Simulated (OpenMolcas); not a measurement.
# Ir⁵⁺ with 6 ligands (chloride): CASSCF and CASPT2 levels and susceptibility, part 3 of 3

Aim: the ligand-field states of Ir⁵⁺ in this surrounding, its lowest levels with spin-orbit coupling and its magnetic susceptibility.

OpenMolcas 26.06; ANO-RCC-VDZP, DKH2, active space 4 electrons in 5 orbitals (5d), orbitals: per spin and parity. Surroundings: 6 ligands (chloride) in octahedron coordination (Oh) at 2.33 Å. A charge of +0.167 e stands 2.8 Å behind each ligand. Ligand basis ANO-RCC-VDZP. Earlier steps stand in the parts before.

**8. CASPT2: IPEA 0.25, imaginary shift 0.2 (closed shells correlated: 5s 5p of the metal, with ligand shells; the Frozen line counts the rest)**

a.inp reads:

```
>>> COPY JOB001 $Project.JobIph
&CASPT2
Multistate=5 1 2 3 4 5
NoMult
Frozen=29 31
IPEA=0.25
Imaginary=0.2
MaxIter=60
WThr=0.0 0.3 0.05
PrWF=0.5
NoMix
>>> COPY JOB002 $Project.JobIph
&CASPT2
Multistate=45 1 2 3 4 5 6 7 8 9 10 11 12 13 14 15 16 17 18 19 20 21 22
23 24 25 26 27 28 29 30 31 32 33 34 35 36 37 38 39 40 41 42 43 44 45
NoMult
Frozen=29 31
IPEA=0.25
Imaginary=0.2
MaxIter=60
WThr=0.0 0.3 0.05
PrWF=0.5
NoMix
>>> COPY JOB003 $Project.JobIph
&CASPT2
Multistate=50 1 2 3 4 5 6 7 8 9 10 11 12 13 14 15 16 17 18 19 20 21 22
23 24 25 26 27 28 29 30 31 32 33 34 35 36 37 38 39 40 41 42 43 44 45 46
47 48 49 50
NoMult
Frozen=29 31
IPEA=0.25
Imaginary=0.2
MaxIter=60
WThr=0.0 0.3 0.05
PrWF=0.5
NoMix
```

The program printed:

```text
Orbital specifications:
      -----------------------

      Symmetry species                           1   2
                                                ag  au
      Frozen orbitals                           29  31
      Inactive orbitals                         13  15
      Active orbitals                            5   0
      Secondary orbitals                        34  40
      Deleted orbitals                           0   0
      Number of basis functions                 81  86
Type of calculation                        SS-CASPT2
      Fock operator                              state-specific
      IPEA shift                                 0.25
      Real shift                                 0.00
      Imaginary shift                            0.20
      The input orbitals will be transformed to quasi-canonical
Reference energy:      -20576.4098027190
      E2 (Non-variational):      -1.4442934144
      Shift correction:          -0.0152100933
      E2 (Variational):          -1.4595035077
      Total energy:          -20577.8693062267
      Residual norm:              0.0000003998
      Reference weight:           0.60882
      Contributions to the CASPT2 correlation energy
      Active & Virtual Only:         -0.0161708650
      One Inactive Excited:          -0.2444724274
      Two Inactive Excited:          -1.1836501221
Reference energy:      -20576.4098027188
      E2 (Non-variational):      -1.4443198871
      Shift correction:          -0.0152121718
      E2 (Variational):          -1.4595320589
      Total energy:          -20577.8693347777
      Residual norm:              0.0000004025
      Reference weight:           0.60881
      Contributions to the CASPT2 correlation energy
      Active & Virtual Only:         -0.0161708996
      One Inactive Excited:          -0.2445134169
      Two Inactive Excited:          -1.1836355706
::    CASPT2 Root  1     Total energy: -20577.86930623
::    CASPT2 Root  2     Total energy: -20577.86933478
::    CASPT2 Root  3     Total energy: -20577.72054447
::    CASPT2 Root  4     Total energy: -20577.72054442
::    CASPT2 Root  5     Total energy: -20577.71841900
Orbital specifications:
      -----------------------

      Symmetry species                           1   2
                                                ag  au
      Frozen orbitals                           29  31
      Inactive orbitals                         13  15
      Active orbitals                            5   0
      Secondary orbitals                        34  40
      Deleted orbitals                           0   0
      Number of basis functions                 81  86
Type of calculation                        SS-CASPT2
      Fock operator                              state-specific
      IPEA shift                                 0.25
      Real shift                                 0.00
      Imaginary shift                            0.20
      The input orbitals will be transformed to quasi-canonical
Reference energy:      -20576.4892769744
      E2 (Non-variational):      -1.4619359530
      Shift correction:          -0.0142624282
      E2 (Variational):          -1.4761983813
      Total energy:          -20577.9654753557
      Residual norm:              0.0000002406
      Reference weight:           0.61139
      Contributions to the CASPT2 correlation energy
      Active & Virtual Only:         -0.0199721943
      One Inactive Excited:          -0.2409943683
      Two Inactive Excited:          -1.2009693905
Reference energy:      -20576.4892769742
      E2 (Non-variational):      -1.4619354719
      Shift correction:          -0.0142627640
      E2 (Variational):          -1.4761982359
      Total energy:          -20577.9654752101
      Residual norm:              0.0000002406
      Reference weight:           0.61139
      Contributions to the CASPT2 correlation energy
      Active & Virtual Only:         -0.0199740517
      One Inactive Excited:          -0.2409895697
      Two Inactive Excited:          -1.2009718505
::    CASPT2 Root  1     Total energy: -20577.96547536
::    CASPT2 Root  2     Total energy: -20577.96547521
::    CASPT2 Root  3     Total energy: -20577.96544540
::    CASPT2 Root  4     Total energy: -20577.85236031
::    CASPT2 Root  5     Total energy: -20577.85274803
::    CASPT2 Root  6     Total energy: -20577.85030739
::    CASPT2 Root  7     Total energy: -20577.84976545
::    CASPT2 Root  8     Total energy: -20577.84981696
::    CASPT2 Root  9     Total energy: -20577.84625857
::    CASPT2 Root 10     Total energy: -20577.84635630
::    CASPT2 Root 11     Total energy: -20577.84645908
::    CASPT2 Root 12     Total energy: -20577.84188898
::    CASPT2 Root 13     Total energy: -20577.83751520
::    CASPT2 Root 14     Total energy: -20577.83554644
::    CASPT2 Root 15     Total energy: -20577.83569940
::    CASPT2 Root 16     Total energy: -20577.81551490
::    CASPT2 Root 17     Total energy: -20577.81565033
::    CASPT2 Root 18     Total energy: -20577.81555053
::    CASPT2 Root 19     Total energy: -20577.81765886
::    CASPT2 Root 20     Total energy: -20577.81759548
::    CASPT2 Root 21     Total energy: -20577.81759129
::    CASPT2 Root 22     Total energy: -20577.71389376
::    CASPT2 Root 23     Total energy: -20577.71394962
::    CASPT2 Root 24     Total energy: -20577.71387183
::    CASPT2 Root 25     Total energy: -20577.71576827
::    CASPT2 Root 26     Total energy: -20577.71592385
::    CASPT2 Root 27     Total energy: -20577.71579880
::    CASPT2 Root 28     Total energy: -20577.70412828
::    CASPT2 Root 29     Total energy: -20577.70447212
::    CASPT2 Root 30     Total energy: -20577.70500123
Orbital specifications:
      -----------------------

      Symmetry species                           1   2
                                                ag  au
      Frozen orbitals                           29  31
      Inactive orbitals                         13  15
      Active orbitals                            5   0
      Secondary orbitals                        34  40
      Deleted orbitals                           0   0
      Number of basis functions                 81  86
Type of calculation                        SS-CASPT2
      Fock operator                              state-specific
      IPEA shift                                 0.25
      Real shift                                 0.00
      Imaginary shift                            0.20
      The input orbitals will be transformed to quasi-canonical
Reference energy:      -20576.4620833423
      E2 (Non-variational):      -1.4735200664
      Shift correction:          -0.0150459108
      E2 (Variational):          -1.4885659772
      Total energy:          -20577.9506493194
      Residual norm:              0.0000002022
      Reference weight:           0.60628
      Contributions to the CASPT2 correlation energy
      Active & Virtual Only:         -0.0202166065
      One Inactive Excited:          -0.2416502159
      Two Inactive Excited:          -1.2116532440
Reference energy:      -20576.4620833421
      E2 (Non-variational):      -1.4734720139
      Shift correction:          -0.0150482425
      E2 (Variational):          -1.4885202564
      Total energy:          -20577.9506035985
      Residual norm:              0.0000001964
      Reference weight:           0.60631
      Contributions to the CASPT2 correlation energy
      Active & Virtual Only:         -0.0202196506
      One Inactive Excited:          -0.2416335703
      Two Inactive Excited:          -1.2116187929
::    CASPT2 Root  1     Total energy: -20577.95064932
::    CASPT2 Root  2     Total energy: -20577.95060360
::    CASPT2 Root  3     Total energy: -20577.95073878
::    CASPT2 Root  4     Total energy: -20577.94973040
::    CASPT2 Root  5     Total energy: -20577.95056977
::    CASPT2 Root  6     Total energy: -20577.92982390
::    CASPT2 Root  7     Total energy: -20577.84072831
::    CASPT2 Root  8     Total energy: -20577.84034195
::    CASPT2 Root  9     Total energy: -20577.84137435
::    CASPT2 Root 10     Total energy: -20577.84009772
::    CASPT2 Root 11     Total energy: -20577.83793552
::    CASPT2 Root 12     Total energy: -20577.83757933
::    CASPT2 Root 13     Total energy: -20577.83768171
::    CASPT2 Root 14     Total energy: -20577.83050176
::    CASPT2 Root 15     Total energy: -20577.83057900
::    CASPT2 Root 16     Total energy: -20577.81962524
::    CASPT2 Root 17     Total energy: -20577.80752707
::    CASPT2 Root 18     Total energy: -20577.80713700
::    CASPT2 Root 19     Total energy: -20577.80749062
::    CASPT2 Root 20     Total energy: -20577.80621102
::    CASPT2 Root 21     Total energy: -20577.80619932
::    CASPT2 Root 22     Total energy: -20577.80620455
::    CASPT2 Root 23     Total energy: -20577.71530641
::    CASPT2 Root 24     Total energy: -20577.71534420
::    CASPT2 Root 25     Total energy: -20577.71530022
::    CASPT2 Root 26     Total energy: -20577.71245919
::    CASPT2 Root 27     Total energy: -20577.71568830
::    CASPT2 Root 28     Total energy: -20577.70954954
::    CASPT2 Root 29     Total energy: -20577.70055353
::    CASPT2 Root 30     Total energy: -20577.70061295
```

Time for this run: 5.5 min (1 thread of Arm Neoverse V2, shared host).

SS-CASPT2: lowest energy less the reference's lowest, -1.4762 hartree; reference weights 0.563 to 0.611.

Spin-free states:

| state | degeneracy | E (cm-1) |
| --- | --- | --- |
| triplet | 3 | 0 |
| singlet | 3 | 3249 |
| 1E | 2 | 3361 |
| singlet | 1 | 7822 |
| 5E | 2 | 21101 |
| 3E | 2 | 24781 |
| triplet | 3 | 25350 |
| 3T2 | 3 | 26141 |
| triplet | 1 | 27122 |
| 1T1 | 3 | 27358 |
| singlet | 1 | 27515 |
| singlet | 3 | 28034 |
| triplet | 1 | 28082 |
| 3E | 2 | 28497 |
| 1E | 2 | 29613 |
| singlet | 1 | 32008 |
| triplet | 3 | 32449 |
| 3T1 | 3 | 32898 |
| 1T2 | 3 | 34695 |
| singlet | 3 | 34954 |
| 5T2 | 3 | 53909 |
| triplet | 3 | 54789 |
| singlet | 3 | 54901 |
| 1E | 2 | 55174 |

With spin-orbit coupling:

```json
{"E (cm-1)": "0", "Degeneracy": "1", "Label": "", "2S+1": "3"}
{"E (cm-1)": "4280", "Degeneracy": "3", "Label": "", "2S+1": "3"}
{"E (cm-1)": "5860", "Degeneracy": "3", "Label": "", "2S+1": "3"}
{"E (cm-1)": "6070", "Degeneracy": "2", "Label": "E", "2S+1": "3"}
{"E (cm-1)": "11330", "Degeneracy": "2", "Label": "E", "2S+1": "1"}
{"E (cm-1)": "11430", "Degeneracy": "3", "Label": "", "2S+1": "1"}
{"E (cm-1)": "16330", "Degeneracy": "1", "Label": "", "2S+1": "1"}
{"E (cm-1)": "26290", "Degeneracy": "3", "Label": "", "2S+1": "5"}
{"E (cm-1)": "26330", "Degeneracy": "1", "Label": "", "2S+1": "5"}
{"E (cm-1)": "26460", "Degeneracy": "2", "Label": "E", "2S+1": "5"}
{"E (cm-1)": "26580", "Degeneracy": "3", "Label": "T2", "2S+1": "5"}
{"E (cm-1)": "26670", "Degeneracy": "1", "Label": "", "2S+1": "5"}
{"E (cm-1)": "28420", "Degeneracy": "3", "Label": "", "2S+1": "3"}
{"E (cm-1)": "30210", "Degeneracy": "3", "Label": "", "2S+1": "3"}
{"E (cm-1)": "30890", "Degeneracy": "1", "Label": "", "2S+1": "3"}
{"E (cm-1)": "31410", "Degeneracy": "3", "Label": "", "2S+1": "3"}
{"E (cm-1)": "31780", "Degeneracy": "2", "Label": "E", "2S+1": "3"}
{"E (cm-1)": "32320", "Degeneracy": "3", "Label": "", "2S+1": "3"}
{"E (cm-1)": "32580", "Degeneracy": "3", "Label": "", "2S+1": "3"}
{"E (cm-1)": "33280", "Degeneracy": "3", "Label": "", "2S+1": "3"}
{"E (cm-1)": "33490", "Degeneracy": "2", "Label": "E", "2S+1": "3"}
{"E (cm-1)": "33680", "Degeneracy": "1", "Label": "", "2S+1": "1"}
{"E (cm-1)": "33950", "Degeneracy": "3", "Label": "", "2S+1": "3"}
{"E (cm-1)": "34130", "Degeneracy": "3", "Label": "", "2S+1": "3"}
```

Powder χT (cm³ K/mol): 0.00 at 2 K, 0.00 at 5 K, 0.01 at 10 K, 0.01 at 20 K, 0.03 at 50 K, 0.05 at 100 K, 0.08 at 150 K, 0.10 at 200 K, 0.13 at 250 K, 0.15 at 300 K.

**9. The methods side by side**

A. CASSCF
B. SS-CASPT2, IPEA 0.25, imaginary shift 0.1 (closed shells correlated: 5s 5p of the metal, with ligand shells; the Frozen line counts the rest)
C. SS-CASPT2, IPEA 0.25, imaginary shift 0.2 (closed shells correlated: 5s 5p of the metal, with ligand shells; the Frozen line counts the rest)

| method | ground state | first state of that spin (cm-1) | first gap with spin-orbit (cm-1) | χT at 300 K |
| --- | --- | --- | --- | --- |
| A | triplet | 3E 27550 | 3501.8 | 0.21 |
| B | triplet | 3E 24690 | 4319.9 | 0.15 |
| C | triplet | 3E 24780 | 4275.3 | 0.15 |

**10. What came out**

This closing draws on all 3 parts.

```
                                            quantity                                                                                                                                          value
                                              method  SS-CASPT2, IPEA 0.25, imaginary shift 0.1 (closed shells correlated: 5s 5p of the metal, with ligand shells; the Frozen line counts the rest)
                              spin-free ground state                                                                                                            triplet, 3-fold in its orbital part
first state of the same spin within the active space                                                                                                                               3E at 24700 cm⁻¹
                                        lowest level                                                                                                                                         1-fold
                                          next level                                                                                                                                    4319.9 cm⁻¹
                                         χT at 300 K                                                                                                                                 0.15 cm³ K/mol
                           effective moment at 300 K                                                                                                                                        1.10 μB
```

Cost by method:

| method | time of its own steps | time with the reference |
| --- | --- | --- |
| A. CASSCF | 74 s | 74 s |
| B. SS-CASPT2, IPEA 0.25, imaginary shift 0.1, +5s 5p | 5.2 min | 6.4 min |
| C. SS-CASPT2, IPEA 0.25, imaginary shift 0.2, +5s 5p | 5.5 min | 6.7 min |

Times are of one thread on a shared host.

In words: The spin-free ground state (triplet) is 3-fold and has less than the highest spin computed. χT at 300 K is 0.15, against 1.00 cm³ K/mol for the spin alone, so spin-orbit coupling lowers it. CASPT2 does not keep the components of a term degenerate, and the means are used. With metal d orbitals alone active, the gaps between spin states are rough; where two lie within a few thousand cm-1, their order is open. The bonds are covalent and no ligand orbital is active, so the numbers are rough.
